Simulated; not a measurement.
# Fe3C: the cost of one run

Program: an electronic-structure code. Level of theory: DFT PBE, scalar-relativistic, plane waves, PAW. These are calculated values, not measurements.

## (1) Starting point

The structure is cubic, space group Pm-3n (No. 223). The conventional cell has a = 4.359 Å, b = 4.359 Å, c = 4.359 Å, α = 90.00°, β = 90.00°, γ = 90.00°. Fe (site symmetry -4m2) has 2 Fe at 2.18 Å and 4 C at 2.44 Å as nearest neighbours. C (site symmetry m-3) has 12 Fe at 2.44 Å as nearest neighbours.

Coordinates:

```
Fe C
1.0
     4.35903    0.00000    0.00000
     0.00000    4.35903    0.00000
     0.00000    0.00000    4.35903
Fe C
6 2
Direct
  0.00000 0.50000 0.25000
  0.00000 0.50000 0.75000
  0.25000 0.00000 0.50000
  0.75000 0.00000 0.50000
  0.50000 0.75000 0.00000
  0.50000 0.25000 0.00000
  0.00000 0.00000 0.00000
  0.50000 0.50000 0.50000
```

This is candidate A: A15 type (Pm-3n, No. 223).

(A quick probe on a coarse mesh, which set the mesh and smearing, is not shown.)

## (3) A loose first relaxation (candidate A)

Contents of input.yaml:

```yaml
crystal:
  lattice:
    - [4.3590306415, 0.0, 0.0]
    - [0.0, 4.3590306415, 0.0]
    - [0.0, 0.0, 4.3590306415]
  atoms:
    - { symbol: Fe, position: [0.0, 0.5, 0.25], spin: 2.54 }
    - { symbol: Fe, position: [0.0, 0.5, 0.75], spin: 2.54 }
    - { symbol: Fe, position: [0.25, 0.0, 0.5], spin: 2.54 }
    - { symbol: Fe, position: [0.75, 0.0, 0.5], spin: 2.54 }
    - { symbol: Fe, position: [0.5, 0.75, 0.0], spin: 2.54 }
    - { symbol: Fe, position: [0.5, 0.25, 0.0], spin: 2.54 }
    - { symbol: C, position: [0.0, 0.0, 0.0] }
    - { symbol: C, position: [0.5, 0.5, 0.5] }
basis:
  ecutwfc: 420
kpoints:
  mp_grid: { grid: [4, 4, 4] }
hamiltonian:
  xc: pbe
scf:
  occupations: { method: gaussian, width: 0.1 }
  lower_state_search: "off"
output:
  forces: true
  stress: true
  eigenvalues: true
  populations: true
magnetization:
  spin_polarized: true
relax:
  adjacent_minimum: "off"
  f_tol: 0.04
  max_steps: 70
  cell: { stress_tol: 0.4 }
```

Run with:

```sh
> dft run input.yaml --threads 1 --pin off --max-ram 2560MiB --backend cpu --events-out ev --progress --plain --runs-dir out
```

**Question.** How long does this run take on 1 thread of Intel Xeon 6975P-C (Granite Rapids), shared host, and how much memory does it need?

About 21 s, with a peak of 0.48 GiB.
